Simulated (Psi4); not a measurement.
**C2H3AlF2 (SMILES C=[CH][Al]([F])[F]) at MP2/def2-SVP**

Aim: the energy change on altering one bond length of C2H3AlF2 at MP2/def2-SVP, from 2 runs. 

The calculation is run with Psi4 1.11.

2 further runs of the same task are left out: 2 set aside as unsound or not needed. Runs told in other sessions of the task aren't counted.

### 1 Starting point

C2H3AlF2 has 8 atoms, charge 0, and is taken as a singlet. As SMILES, `C=[CH][Al]([F])[F]`. The coordinates come from a PBE0-D4/def2-TZVP relaxation.

Bond lengths: C1–C2 1.335 Å, C2–Al3 1.916 Å, Al3–F4 1.642 Å, Al3–F5 1.643 Å, C1–H6 1.087 Å, C1–H7 1.088 Å, C2–H8 1.089 Å. Angles: C1–C2–Al3 120.5°, C2–Al3–F4 122.8°, C2–Al3–F5 119.7°, F4–Al3–F5 117.5°, C1–C2–H8 117.7°, Al3–C2–H8 121.8°, C2–C1–H6 122.1°, C2–C1–H7 122.3°, H6–C1–H7 115.6°.

### 2 A single-point energy at MP2/def2-SVP

run.py reads:

```python
import numpy as np
from ase.calculators.psi4 import Psi4
from ase import Atoms

a = Atoms(['C', 'C', 'Al', 'F', 'F', 'H', 'H', 'H'], positions=[
    [0.445300, 0.001300, 1.323800],
    [-0.228200, -0.569400, 0.322600],
    [-0.280600, 0.251400, -1.407900],
    [-1.090500, -0.401900, -2.677800],
    [0.509600, 1.669800, -1.660300],
    [0.981300, 0.938700, 1.198400],
    [0.494600, -0.438800, 2.317600],
    [-0.739400, -1.508200, 0.528100],
])
calc = Psi4(atoms=a, method='mp2', basis='def2-SVP', memory='2200MB', num_threads=1, charge=0, multiplicity=1, label='c2h3alf2')
calc.psi4.set_options({'puream': True, 'e_convergence': 1e-09, 'd_convergence': 1e-08, 'scf_type': 'pk', 'num_frozen_docc': 9, 'mp2_type': 'conv'})
a.calc = calc

print(f'energy: {a.get_potential_energy():.6f} eV')
```

Command:

```
python run.py
```

c2h3alf2.dat:

```text
=> Loading Basis Set <=

    Name: DEF2-SVP
    Role: ORBITAL
    Keyword: BASIS

         ---------------------------------------------------------
                                   SCF
                              RHF Reference
                        1 Threads,   2098 MiB Core
         ---------------------------------------------------------

  ==> Geometry <==

    Molecular point group: c1
    Full point group: C1

    Geometry (in Angstrom), charge = 0, multiplicity = 1:

       Center              X                  Y                   Z               Mass
    ------------   -----------------  -----------------  -----------------  -----------------
         C            0.611163338143    -0.249106396183     2.373472014032    12.000000000000
         C           -0.062336661857    -0.819806396183     1.372272014032    12.000000000000
         AL          -0.114736661857     0.000993603817    -0.358227985968    26.981538530000
         F           -0.924636661857    -0.652306396183    -1.628127985968    18.998403162730
         F            0.675463338143     1.419393603817    -0.610627985968    18.998403162730
         H            1.147163338143     0.688293603817     2.248072014032     1.007825032230
         H            0.660463338143    -0.689206396183     3.367272014032     1.007825032230
         H           -0.573536661857    -1.758606396183     1.577772014032     1.007825032230

  Running in c1 symmetry.

  Rotational constants: A =      0.21579  B =      0.09204  C =      0.06452 [cm^-1]
  Rotational constants: A =   6469.36329  B =   2759.36401  C =   1934.32183 [MHz]
  Nuclear repulsion =  202.225490550391129

  Charge       = 0
  Multiplicity = 1
  Electrons    = 46
  Nalpha       = 23
  Nbeta        = 23

  ==> Algorithm <==

  SCF Algorithm Type is PK.
  DIIS enabled.
  MOM disabled.
  Fractional occupation disabled.
  Guess Type is SAD.
  Energy threshold   = 1.00e-09
  Density threshold  = 1.00e-08
  Integral threshold = 1.00e-12

  ==> Primary Basis <==

  Basis Set: DEF2-SVP
    Blend: DEF2-SVP
    Number of shells: 41
    Number of basis functions: 89
    Number of Cartesian functions: 94
    Spherical Harmonics?: true
    Max angular momentum: 2

  ==> Integral Setup <==

  Using in-core PK algorithm.
   Calculation information:
      Number of atoms:                   8
      Number of AO shells:              41
      Number of primitives:             81
      Number of atomic orbitals:        94
      Number of basis functions:        89

      Integral cutoff                 1.00e-12
      Number of threads:                 1

  Performing in-core PK
  Using 16044030 doubles for integral storage.
  We computed 309244 shell quartets total.
  Whereas there are 371091 unique shell quartets.

  ==> DiskJK: Disk-Based J/K Matrices <==

    J tasked:                  Yes
    K tasked:                  Yes
    wK tasked:                  No
    Memory [MiB]:             1573
    Schwarz Cutoff:          1E-12

  Minimum eigenvalue in the overlap matrix is 3.4204322393E-03.
  Reciprocal condition number of the overlap matrix is 6.4832031047E-04.
    Using symmetric orthogonalization.

  ==> Pre-Iterations <==

  SCF Guess: Superposition of Atomic Densities via on-the-fly atomic UHF (no occupation information).

   -------------------------
    Irrep   Nso     Nmo
   -------------------------
     A         89      89
   -------------------------
    Total      89      89
   -------------------------

  ==> Iterations <==

                        Total Energy        Delta E     RMS |[F,P]|

   @RHF iter SAD:  -516.59914064712325   -5.16599e+02   0.00000e+00
   @RHF iter   1:  -517.98458663916017   -1.38545e+00   6.31198e-03 DIIS/ADIIS
   @RHF iter   2:  -518.08318899531628   -9.86024e-02   3.76103e-03 DIIS/ADIIS
   @RHF iter   3:  -518.12004825391523   -3.68593e-02   3.53420e-04 DIIS/ADIIS
   @RHF iter   4:  -518.12072147714775   -6.73223e-04   1.21871e-04 DIIS/ADIIS
   @RHF iter   5:  -518.12079749407644   -7.60169e-05   1.85661e-05 DIIS
   @RHF iter   6:  -518.12080018935717   -2.69528e-06   6.68515e-06 DIIS
   @RHF iter   7:  -518.12080044010486   -2.50748e-07   1.53160e-06 DIIS
   @RHF iter   8:  -518.12080046878145   -2.86766e-08   6.22542e-07 DIIS
   @RHF iter   9:  -518.12080047317056   -4.38911e-09   2.01157e-07 DIIS
   @RHF iter  10:  -518.12080047371592   -5.45356e-10   4.52513e-08 DIIS
   @RHF iter  11:  -518.12080047373956   -2.36469e-11   1.24958e-08 DIIS
   @RHF iter  12:  -518.12080047373979   -2.27374e-13   4.54378e-09 DIIS
  Energy and wave function converged.

  ==> Post-Iterations <==

    Orbital Energies [Eh]
    ---------------------

    Doubly Occupied:

       1A    -58.492368     2A    -26.249765     3A    -26.249710
       4A    -11.266772     5A    -11.232073     6A     -4.925299
       7A     -3.245350     8A     -3.244507     9A     -3.242072
      10A     -1.520246    11A     -1.511499    12A     -1.035062
      13A     -0.782139    14A     -0.694765    15A     -0.661170
      16A     -0.650751    17A     -0.634548    18A     -0.633267
      19A     -0.620698    20A     -0.611833    21A     -0.580193
      22A     -0.458190    23A     -0.400231

    Virtual:

      24A      0.076835    25A      0.094504    26A      0.173793
      27A      0.183426    28A      0.203733    29A      0.241067
      30A      0.252746    31A      0.295933    32A      0.342549
      33A      0.441374    34A      0.461647    35A      0.540431
      36A      0.591889    37A      0.599628    38A      0.649548
      39A      0.665533    40A      0.676232    41A      0.736833
      42A      0.770606    43A      0.810756    44A      0.835841
      45A      0.844145    46A      0.876118    47A      0.909414
      48A      0.932055    49A      1.062957    50A      1.125425
      51A      1.186123    52A      1.338932    53A      1.434998
      54A      1.507225    55A      1.545970    56A      1.558785
      57A      1.562530    58A      1.611172    59A      1.625010
      60A      1.713822    61A      1.760043    62A      1.861179
      63A      1.923811    64A      1.961180    65A      2.004942
      66A      2.071690    67A      2.098438    68A      2.150702
      69A      2.195086    70A      2.310556    71A      2.373669
      72A      2.605912    73A      2.613420    74A      2.695805
      75A      2.766841    76A      3.083538    77A      3.116877
      78A      3.315150    79A      3.472102    80A      3.473159
      81A      3.475830    82A      3.485212    83A      3.503384
      84A      3.544778    85A      3.547915    86A      3.579658
      87A      3.674359    88A      3.838623    89A      4.033446

    Final Occupation by Irrep:
              A
    DOCC [    23 ]
    NA   [    23 ]
    NB   [    23 ]

  @RHF Final Energy:  -518.12080047373979

   => Energetics <=

    Nuclear Repulsion Energy =            202.2254905503911289
    One-Electron Energy =               -1122.8075676959276734
    Two-Electron Energy =                 402.4612766717967247
    Total Energy =                       -518.1208004737397914

Computation Completed

Properties will be evaluated at   0.000000,   0.000000,   0.000000 [a0]

Properties computed using the SCF density matrix

 Multipole Moments:

 ------------------------------------------------------------------------------------
     Multipole            Electronic (a.u.)      Nuclear  (a.u.)        Total (a.u.)
 ------------------------------------------------------------------------------------

 L = 1.  Multiply by 2.5417464519 to convert [e a0] to [Debye]
 Dipole X            :         -1.3985370            1.4983895            0.0998525
 Dipole Y            :          2.0459997           -2.3740520           -0.3280523
 Dipole Z            :         -8.2509840            9.1874944            0.9365103
 Magnitude           :                                                    0.9973166

 ------------------------------------------------------------------------------------

	total time  =          2 seconds =       0.03 minutes
 MINTS: Wrapper to libmints.

   Calculation information:
      Number of threads:                 1
      Number of atoms:                   8
      Number of AO shells:              41
      Number of SO shells:              41
      Number of primitives:             81
      Number of atomic orbitals:        94
      Number of basis functions:        89

      Number of irreps:                  1
      Integral cutoff                 1.00e-12
      Number of functions per irrep: [  89 ]

 OEINTS: Overlap, kinetic, potential, dipole, and quadrupole integrals
         stored in file 35.

      Computing two-electron integrals...done
      Computed 6433263 non-zero two-electron integrals.
        Stored in file 33.

  Module OCC Options:
  ----------------------------------------------------------------------------
  ACTIVE                        => (empty)
  BASIS_RELATIVISTIC            => (empty)
  BENCH                         => (empty)
  CACHELEVEL                    => (empty)
  CCL_ENERGY                    => (empty)
  CC_MAXITER                    => (empty)
  CC_TYPE                       => (empty)
  CEPA_OS_SCALE                 => (empty)
  CEPA_SOS_SCALE                => (empty)
  CEPA_SS_SCALE                 => (empty)
  CEPA_TYPE                     => (empty)
  CI_TYPE                       => (empty)
  CUBEPROP_BASIS_FUNCTIONS      => (empty)
  CUBEPROP_FILEPATH             => (empty)
  CUBEPROP_ISOCONTOUR_THRESHOLD => (empty)
  CUBEPROP_ORBITALS             => (empty)
  CUBEPROP_TASKS                => (empty)
  CUBIC_BASIS_TOLERANCE         => (empty)
  CUBIC_BLOCK_MAX_POINTS        => (empty)
  CUBIC_GRID_OVERAGE            => (empty)
  CUBIC_GRID_SPACING            => (empty)
  CUTOFF                        => (empty)
  DDX                           => (empty)
  DEBUG                         => (empty)
  DERTYPE                       => (empty)
  DF_BASIS_CC                   => (empty)
  DIE_IF_NOT_CONVERGED          => (empty)
  DIIS_MAX_VECS                 => (empty)
  DIIS_MIN_VECS                 => (empty)
  DKH_ORDER                     => (empty)
  DOCC                          => (empty)
  DO_DIIS                       => (empty)
  DO_LEVEL_SHIFT                => (empty)
  DO_SCS                        => (empty)
  DO_SOS                        => (empty)
  E3_SCALE                      => (empty)
  EA_POLES                      => (empty)
  EKT_EA                        => (empty)
  EKT_IP                        => (empty)
  EP_EA_POLES                   => (empty)
  EP_IP_POLES                   => (empty)
  EP_MAXITER                    => (empty)
  EXTERNAL_POTENTIAL_SYMMETRY   => (empty)
  E_CONVERGENCE                 => 1e-09           !
  FREEZE_CORE                   => (empty)
  FREEZE_CORE_POLICY            => (empty)
  FROZEN_DOCC                   => (empty)
  FROZEN_UOCC                   => (empty)
  INTEGRAL_PACKAGE              => (empty)
  IP_POLES                      => (empty)
  LEVEL_SHIFT                   => (empty)
  LITERAL_CFOUR                 => (empty)
  LS_THC_BASIS_TOLERANCE        => (empty)
  LS_THC_DF                     => (empty)
  LS_THC_PRUNING_SCHEME         => (empty)
  LS_THC_RADIAL_POINTS          => (empty)
  LS_THC_SPHERICAL_POINTS       => (empty)
  LS_THC_S_EPSILON              => (empty)
  LS_THC_WEIGHTS_TOLERANCE      => (empty)
  MAT_NUM_COLUMN_PRINT          => (empty)
  MAX_MOGRAD_CONVERGENCE        => (empty)
  MAX_RADIAL_MOMENT             => (empty)
  MBIS_D_CONVERGENCE            => (empty)
  MBIS_MAXITER                  => (empty)
  MBIS_PRUNING_SCHEME           => (empty)
  MBIS_RADIAL_POINTS            => (empty)
  MBIS_SPHERICAL_POINTS         => (empty)
  MOGRAD_DAMPING                => (empty)
  MOLDEN_WITH_VIRTUAL           => (empty)
  MO_MAXITER                    => (empty)
  MO_READ                       => (empty)
  MO_STEP_MAX                   => (empty)
  MO_WRITE                      => (empty)
  MP2_OS_SCALE                  => (empty)
  MP2_SOS_SCALE                 => (empty)
  MP2_SOS_SCALE2                => (empty)
  MP2_SS_SCALE                  => (empty)
  MP2_TYPE                      => CONV            !
  MP_TYPE                       => (empty)
  NAT_ORBS                      => (empty)
  NUM_FROZEN_DOCC               => 9               !
  NUM_FROZEN_UOCC               => (empty)
  NUM_GPUS                      => (empty)
  OCC_ORBS_PRINT                => (empty)
  OEPROP                        => (empty)
  OPT_METHOD                    => (empty)
  ORBITAL_OPTIMIZER_PACKAGE     => (empty)
  ORB_OPT                       => FALSE           !
  ORB_RESP_SOLVER               => (empty)
  ORTH_TYPE                     => (empty)
  OS_SCALE                      => (empty)
  PARENT_SYMMETRY               => (empty)
  PCG_BETA_TYPE                 => (empty)
  PCG_CONVERGENCE               => (empty)
  PCG_MAXITER                   => (empty)
  PCM                           => (empty)
  PE                            => (empty)
  PRINT                         => (empty)
  PRINT_NOONS                   => (empty)
  PROPERTIES                    => (empty)
  PROPERTIES_ORIGIN             => (empty)
  PUREAM                        => TRUE            !
  QC_MODULE                     => (empty)
  RAS1                          => (empty)
  RAS2                          => (empty)
  RAS3                          => (empty)
  RAS4                          => (empty)
  RELATIVISTIC                  => (empty)
  RELAXED                       => (empty)
  REMP_A                        => (empty)
  RESTRICTED_DOCC               => (empty)
  RESTRICTED_UOCC               => (empty)
  RMS_MOGRAD_CONVERGENCE        => (empty)
  R_CONVERGENCE                 => (empty)
  SCF_TYPE                      => PK              !
  SCREENING                     => (empty)
  SCS_TYPE                      => (empty)
  SOCC                          => (empty)
  SOS_TYPE                      => (empty)
  SPIN_SCALE_TYPE               => NONE            !
  SS_SCALE                      => (empty)
  SYMMETRIZE                    => (empty)
  TPDM_ABCD_TYPE                => (empty)
  WFN                           => (empty)
  WFN_TYPE                      => OMP2            !
  WRITER_FILE_LABEL             => (empty)
  ZORA_BASIS_TOLERANCE          => (empty)
  ZORA_NR_DEBUG                 => (empty)
  ZORA_PRUNING_SCHEME           => (empty)
  ZORA_RADIAL_POINTS            => (empty)
  ZORA_SPHERICAL_POINTS         => (empty)

 ==============================================================================
 ==============================================================================
 ==============================================================================

                             MP2

 ==============================================================================
 ==============================================================================
 ==============================================================================

	MO spaces per irreps...

	IRREP   FC    OCC   VIR  FV
	==============================
	   A     9    14    66    0
	==============================

	Memory is   2200 MB
	Cost of iabc is     48 MB
	Cost of abcd is    144 MB
	Switching to the incore algorithm for iabc..
	Switching to the incore algorithm for abcd..

	Computing MP2 energy using SCF MOs (Canonical MP2)...
	==============================================================================
	Nuclear Repulsion Energy (a.u.)    :   202.22549055039113
	SCF Energy (a.u.)                  :  -518.12080047373979
	REF Energy (a.u.)                  :  -518.12080047373979
	Alpha-Alpha Contribution (a.u.)    :    -0.08934890636496
	Alpha-Beta Contribution (a.u.)     :    -0.51265883752328
	Beta-Beta Contribution (a.u.)      :    -0.08934890636496
	Scaled_SS Correlation Energy (a.u.):    -0.05956593757664
	Scaled_OS Correlation Energy (a.u.):    -0.61519060502794
	SCS-MP2 Total Energy (a.u.)        :  -518.79555701634445
	SOS-MP2 Total Energy (a.u.)        :  -518.73599107876771
	SCSN-MP2 Total Energy (a.u.)       :  -518.43530862414445
	SCS-MP2-VDW Total Energy (a.u.)    :  -518.86635269213446
	SOS-PI-MP2 Total Energy (a.u.)     :  -518.83852284627244
	MP2 Correlation Energy (a.u.)      :    -0.69135665025319
	MP2 Total Energy (a.u.)            :  -518.81215712399296
	==============================================================================

	total time  =          2 seconds =       0.03 minutes
```

The script printed:

```text
energy: -14117.597882 eV
```

It took 6.9 s on 1 thread of AMD EPYC 7R43 (Zen 3), shared host; peak memory 0.46 GiB.

[end of part 1 of 2]
